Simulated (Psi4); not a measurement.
# TiCl4 (titanium tetrachloride), step by step, part 2 of 3

Psi4 1.11.

**4. The doublet cation: a geometry optimisation at UMP2/6-31G(d) (density fitting, density fitting for correlation, Cartesian functions) (run 3)**

Input file input.in:

```
memory 1600 MB

molecule {
  1 2
  Cl    -1.025685    -0.069217     1.904964
  Ti     0.000000     0.000000     0.000000
  Cl     1.752540    -1.268183     0.077628
  Cl    -1.327799    -0.698829    -1.560226
  Cl     0.600944     2.036219    -0.422367
  symmetry c1
}

set {
  basis       6-31G*
  reference   uhf
  freeze_core true
}

e, wfn = optimize("mp2", return_wfn=True)
```

Run with:

```console
psi4 -n 1 input.in input.out
```

input.out:

```text
Psi4 1.11 release

gradient() will perform analytic gradient computation.
    For method 'MP2', SCF Algorithm Type (re)set to DISK_DF.

   => Loading Basis Set <=

    Name: 6-31G*
    Role: ORBITAL
    Keyword: BASIS

         ---------------------------------------------------------
                                   SCF
                              UHF Reference
                        1 Threads,   1525 MiB Core
         ---------------------------------------------------------

  ==> Geometry <==

    Molecular point group: c1
    Full point group: C1

    Geometry (in Angstrom), charge = 1, multiplicity = 2:

       Center              X                  Y                   Z               Mass
    ------------   -----------------  -----------------  -----------------  -----------------
         CL          -1.025685000000    -0.069215138205     1.904964186179    34.968852682000
         TI          -0.000000000000     0.000001861795     0.000000186179    47.947941980000
         CL           1.752540000000    -1.268181138205     0.077628186179    34.968852682000
         CL          -1.327799000000    -0.698827138205    -1.560225813821    34.968852682000
         CL           0.600944000000     2.036220861795    -0.422366813821    34.968852682000

  Running in c1 symmetry.

  Rotational constants: A =      0.03858  B =      0.03858  C =      0.03858 [cm^-1]
  Rotational constants: A =   1156.62347  B =   1156.62149  C =   1156.62066 [MHz]
  Nuclear repulsion =  625.300836176467669

  Charge       = 1
  Multiplicity = 2
  Electrons    = 89
  Nalpha       = 45
  Nbeta        = 44

  ==> Algorithm <==

  SCF Algorithm Type is DISK_DF.
  DIIS enabled.
  MOM disabled.
  Fractional occupation disabled.
  Guess Type is SAD.
  Energy threshold   = 1.00e-10
  Density threshold  = 1.00e-10
  Integral threshold = 1.00e-12

  ==> Primary Basis <==

  Basis Set: 6-31G*
    Blend: 6-31G*
    Number of shells: 44
    Number of basis functions: 115
    Number of Cartesian functions: 115
    Spherical Harmonics?: false
    Max angular momentum: 3

   => Loading Basis Set <=

    Name: (6-31G* AUX)
    Role: JKFIT
    Keyword: DF_BASIS_SCF

  ==> Integral Setup <==

  ==> DiskDFJK: Density-Fitted J/K Matrices <==

    J tasked:                  Yes
    K tasked:                  Yes
    wK tasked:                  No
    Integrals threads:           1
    Memory [MiB]:             1144
    Algorithm:                Core
    Integral Cache:           SAVE
    Schwarz Cutoff:          1E-12
    Fitting Condition:       1E-10

   => Auxiliary Basis Set <=

  Basis Set: (6-31G* AUX)
    Blend: CC-PVDZ-JKFIT + DEF2-UNIVERSAL-JKFIT
    Number of shells: 202
    Number of basis functions: 897
    Number of Cartesian functions: 897
    Spherical Harmonics?: false
    Max angular momentum: 6

  Minimum eigenvalue in the overlap matrix is 5.5483244003E-03.
  Reciprocal condition number of the overlap matrix is 9.2543920280E-04.
    Using symmetric orthogonalization.

  ==> Pre-Iterations <==

  SCF Guess: Superposition of Atomic Densities via on-the-fly atomic UHF (no occupation information).

   -------------------------
    Irrep   Nso     Nmo
   -------------------------
     A        115     115
   -------------------------
    Total     115     115
   -------------------------

  ==> Iterations <==

                           Total Energy        Delta E     RMS |[F,P]|

   @DF-UHF iter SAD: -2685.40038781112344   -2.68540e+03   0.00000e+00
   @DF-UHF iter   1: -2685.77041658897724   -3.70029e-01   6.14875e-03 DIIS/ADIIS
   @DF-UHF iter   2: -2684.45168807186883    1.31873e+00   1.94562e-02 DIIS/ADIIS
   @DF-UHF iter   3: -2686.05096862471601   -1.59928e+00   1.58529e-03 DIIS/ADIIS
   @DF-UHF iter   4: -2686.06989315574583   -1.89245e-02   3.05040e-04 DIIS/ADIIS
   @DF-UHF iter   5: -2686.07307436428709   -3.18121e-03   2.10281e-04 DIIS/ADIIS
   @DF-UHF iter   6: -2686.07561438835637   -2.54002e-03   1.46362e-04 DIIS/ADIIS
   @DF-UHF iter   7: -2686.07739092763950   -1.77654e-03   1.16626e-04 DIIS/ADIIS
   @DF-UHF iter   8: -2686.07861154978991   -1.22062e-03   8.96935e-05 DIIS
   @DF-UHF iter   9: -2686.07978787154161   -1.17632e-03   5.96586e-05 DIIS
[... 35 lines of further cycles ...]
   @DF-UHF iter  45: -2686.08119154762835   -4.09273e-12   1.48863e-09 DIIS
   @DF-UHF iter  46: -2686.08119154762562    2.72848e-12   1.08536e-09 DIIS
   @DF-UHF iter  47: -2686.08119154762653   -9.09495e-13   7.18895e-10 DIIS
   @DF-UHF iter  48: -2686.08119154762653    0.00000e+00   5.36839e-10 DIIS
   @DF-UHF iter  49: -2686.08119154762744   -9.09495e-13   4.18451e-10 DIIS
   @DF-UHF iter  50: -2686.08119154762471    2.72848e-12   2.97895e-10 DIIS
   @DF-UHF iter  51: -2686.08119154762562   -9.09495e-13   2.37080e-10 DIIS
   @DF-UHF iter  52: -2686.08119154762653   -9.09495e-13   1.67058e-10 DIIS
   @DF-UHF iter  53: -2686.08119154762790   -1.36424e-12   1.25728e-10 DIIS
   @DF-UHF iter  54: -2686.08119154762244    5.45697e-12   9.70619e-11 DIIS
  Energy and wave function converged.

  ==> Post-Iterations <==

   @Spin Contamination Metric:   3.036378405E-01
   @S^2 Expected:                7.500000000E-01
   @S^2 Observed:                1.053637841E+00
   @S   Expected:                5.000000000E-01
   @S   Observed:                5.000000000E-01

    Orbital Energies [Eh]
    ---------------------

    Alpha Occupied:

[... 31 lines left out ...]
    Final Occupation by Irrep:
[... 6 lines left out ...]
  @DF-UHF Final Energy: -2686.08119154762244
[... 3 lines left out ...]
    Nuclear Repulsion Energy =            625.3008361764676692
    One-Electron Energy =               -4929.1085865654931695
    Two-Electron Energy =                1617.7265588414029480
    Total Energy =                      -2686.0811915476224385
[... 23 lines left out ...]
 Dipole X            :          0.2848236            0.0000000            0.2848236
 Dipole Y            :         -1.3191869           -0.0000046           -1.3191915
 Dipole Z            :         -0.9943393           -0.0000005           -0.9943397
[... 41 lines left out ...]
  DIE_IF_NOT_CONVERGED          => (empty)
[... 9 lines left out ...]
  E_CONVERGENCE                 => 1e-08           !
[... 16 lines left out ...]
  LS_THC_WEIGHTS_TOLERANCE      => (empty)
[... 1 line left out ...]
  MAX_MOGRAD_CONVERGENCE        => (empty)
[... 1 line left out ...]
  MBIS_D_CONVERGENCE            => (empty)
[... 44 lines left out ...]
  DIE_IF_NOT_CONVERGED          => (empty)
[... 9 lines left out ...]
  E_CONVERGENCE                 => 1e-08           !
[... 16 lines left out ...]
  LS_THC_WEIGHTS_TOLERANCE      => (empty)
[... 1 line left out ...]
  MAX_MOGRAD_CONVERGENCE        => (empty)
[... 1 line left out ...]
  MBIS_D_CONVERGENCE            => (empty)
[... 30 lines left out ...]
  PCG_CONVERGENCE               => (empty)
[... 22 lines left out ...]
  RMS_MOGRAD_CONVERGENCE        => (empty)
  R_CONVERGENCE                 => (empty)
[... 15 lines left out ...]
	Warning: cc_lambda option is changed to TRUE
	For this residual convergence, default PCG convergence is:     1.00e-07
	For this energy convergence, default residual convergence is:     3.16e-07
[... 32 lines left out ...]
	DF-SCS-MP2 Total Energy (a.u.)     : -2686.70686147138258
	DF-SOS-MP2 Total Energy (a.u.)     : -2686.68762882647388
	DF-SCS(N)-MP2 Total Energy (a.u.)  : -2686.42481626473091
[... 1 line left out ...]
	DF-MP2 Total Energy (a.u.)         : -2686.74532676119952
[... 58 lines left out ...]
    			-----------------------------------------

	                            ===> Fragment 1 <==

	 Z (Atomic Numbers)          Masses                          Geom
	      17.000000            34.968853         -1.85023799  0.04527655  3.49560557
	      22.000000            47.947942         -0.01297745  0.06045700  0.04561966
	      17.000000            34.968853          3.09280893 -2.44242003 -0.04790532
	      17.000000            34.968853         -2.25145070 -1.45477434 -2.88965880
	      17.000000            34.968853          1.02667394  3.76902150 -0.62059337

	 - Coordinate -           - BOHR/RAD -       - ANG/DEG -
	 R(1,2)           =         3.908729           2.068410
	 R(2,3)           =         3.989868           2.111347
	 R(2,4)           =         3.990307           2.111579
[... 18 lines of this table left out ...]
	 O(5,2,3,4)       =         0.926848          53.104492

	        --- Internal Coordinate Step in ANG or DEG, aJ/ANG or AJ/DEG ---
	-------------------------------------------------------------------------------
	           Coordinate      Previous         Force          Change          New
	           ----------      --------        ------          ------        ------
	               R(1,2)       2.06841        0.15825       -0.00724       2.06117
	               R(2,3)       2.11135        0.31913        0.05424       2.16559
	               R(2,4)       2.11158        0.32947        0.05977       2.17135
[... 18 lines of this table left out ...]
	           O(5,2,3,4)      53.10449       -0.00001        0.19820      53.30269
	-------------------------------------------------------------------------------

	                                 ==> Convergence Check <==

	Measures of convergence in internal coordinates in au.

	Criteria marked as inactive (o), active & met (*), and active & unmet ( ).

	----------------------------------------------------------------------------------------------
	   Step    Total Energy     Delta E     Max Force     RMS Force      Max Disp      RMS Disp
	----------------------------------------------------------------------------------------------
	  Convergence Criteria     1.00e-06 *    3.00e-04 *             o    1.20e-03 *             o
	----------------------------------------------------------------------------------------------
	     3   -2686.74532676   -1.00e-02      4.00e-02      1.39e-02 o    1.87e-01      7.67e-02 o  ~
	----------------------------------------------------------------------------------------------

Next Geometry in Ang
	Fragment 1 (Ang)

	   Cl  -0.9894698432   0.0785184722   1.8895976983
	   Ti  -0.0191322303   0.0934649678   0.0711802768
	   Cl   1.5726799351  -1.3607371515  -0.1318119758
	   Cl  -1.0930558931  -0.8703483952  -1.5513268382
	   Cl   0.5315269348   2.0472277368  -0.2865993262

    Structure for next step:
    Molecular point group: c1
    Full point group: C1

    Geometry (in Angstrom), charge = 1, multiplicity = 2:

    CL          -0.988622309104     0.074270560188     1.886347152181
    TI          -0.018284696148     0.089217055849     0.067929730662
    CL           1.573527469187    -1.364985063483    -0.135062521977
    CL          -1.092208358959    -0.874596307239    -1.554577384385
    CL           0.532374468958     2.042979824833    -0.289849872318

gradient() will perform analytic gradient computation.
    For method 'MP2', SCF Algorithm Type (re)set to DISK_DF.

  ==> Geometry <==

    Molecular point group: c1
    Full point group: C1

    Geometry (in Angstrom), charge = 1, multiplicity = 2:

       Center              X                  Y                   Z               Mass
    ------------   -----------------  -----------------  -----------------  -----------------
         CL          -0.988622309104     0.074270560188     1.886347152181    34.968852682000
         TI          -0.018284696148     0.089217055849     0.067929730662    47.947941980000
         CL           1.573527469187    -1.364985063483    -0.135062521977    34.968852682000
         CL          -1.092208358959    -0.874596307239    -1.554577384385    34.968852682000
         CL           0.532374468958     2.042979824833    -0.289849872318    34.968852682000

  Running in c1 symmetry.

  Rotational constants: A =      0.04753  B =      0.03897  C =      0.03666 [cm^-1]
  Rotational constants: A =   1424.80414  B =   1168.37688  C =   1098.92525 [MHz]
  Nuclear repulsion =  642.235462644712698

  Charge       = 1
  Multiplicity = 2
  Electrons    = 89
  Nalpha       = 45
  Nbeta        = 44

   => Auxiliary Basis Set <=

  Basis Set: (6-31G* AUX)
    Blend: CC-PVDZ-JKFIT + DEF2-UNIVERSAL-JKFIT
    Number of shells: 202
    Number of basis functions: 897
    Number of Cartesian functions: 897
    Spherical Harmonics?: false
    Max angular momentum: 6

  Minimum eigenvalue in the overlap matrix is 5.4224082085E-03.
  Reciprocal condition number of the overlap matrix is 8.8207341539E-04.
    Using symmetric orthogonalization.

  ==> Iterations <==

                           Total Energy        Delta E     RMS |[F,P]|

   @DF-UHF iter   0: -2686.04142820636753   -2.68604e+03   2.21923e-03
   @DF-UHF iter   1: -2686.08333759248171   -4.19094e-02   3.08299e-04 DIIS/ADIIS
   @DF-UHF iter   2: -2686.08502693542414   -1.68934e-03   1.66400e-04 DIIS/ADIIS
   @DF-UHF iter   3: -2686.08559730240859   -5.70367e-04   1.13405e-04 DIIS/ADIIS
   @DF-UHF iter   4: -2686.08614795879203   -5.50656e-04   8.93477e-05 DIIS
   @DF-UHF iter   5: -2686.08648747262259   -3.39514e-04   6.23707e-05 DIIS
   @DF-UHF iter   6: -2686.08684378068574   -3.56308e-04   3.54229e-05 DIIS
   @DF-UHF iter   7: -2686.08698366347926   -1.39883e-04   1.61414e-05 DIIS
   @DF-UHF iter   8: -2686.08700640178677   -2.27383e-05   8.58576e-06 DIIS
   @DF-UHF iter   9: -2686.08701241364315   -6.01186e-06   7.02157e-06 DIIS
[... 81 lines of further cycles ...]
   @DF-UHF iter  91: -2686.08682333378783   -7.51895e-05   1.30154e-05 DIIS
   @DF-UHF iter  92: -2686.08682850045807   -5.16667e-06   1.60739e-05 DIIS
   @DF-UHF iter  93: -2686.08685149340499   -2.29929e-05   1.05416e-05 DIIS
   @DF-UHF iter  94: -2686.08683805090914    1.34425e-05   1.15299e-05 DIIS
   @DF-UHF iter  95: -2686.08682121451466    1.68364e-05   1.32424e-05 DIIS
   @DF-UHF iter  96: -2686.08681431520654    6.89931e-06   1.45429e-05 DIIS
   @DF-UHF iter  97: -2686.08672396939164    9.03458e-05   3.17015e-05 DIIS
   @DF-UHF iter  98: -2686.08680917554011   -8.52061e-05   1.45307e-05 DIIS
   @DF-UHF iter  99: -2686.08676371148931    4.54641e-05   2.28195e-05 DIIS
   @DF-UHF iter 100: -2686.08680869243835   -4.49809e-05   1.47612e-05 DIIS

PsiException: Could not converge SCF iterations in 100 iterations.

  Failed to converge.

psi4.driver.p4util.exceptions.SCFConvergenceError: Could not converge SCF iterations in 100 iterations.

Printing out the relevant lines from the Psithon --> Python processed input file:
    """)
    core.IO.set_default_namespace("")
    core.set_global_option("BASIS", "6-31G*")
    core.set_global_option("REFERENCE", "uhf")
    core.set_global_option("FREEZE_CORE", "true")
--> e, wfn = optimize("mp2", return_wfn=True)

!-------------------------------------------------------!
!                                                       !
!  Could not converge SCF iterations in 100 iterations. !
!                                                       !
!-------------------------------------------------------!

    Psi4 run time: 0:01:56.48

[set-up sections that repeat, and orbital energies of the middle runs, are left out above]
```

Wall time 2 min (1 thread of Intel Xeon at 2.60GHz (Ice Lake), shared host); peak memory 0.84 GiB.

No converged result was reached.

(Continued in part 3 of 3.)
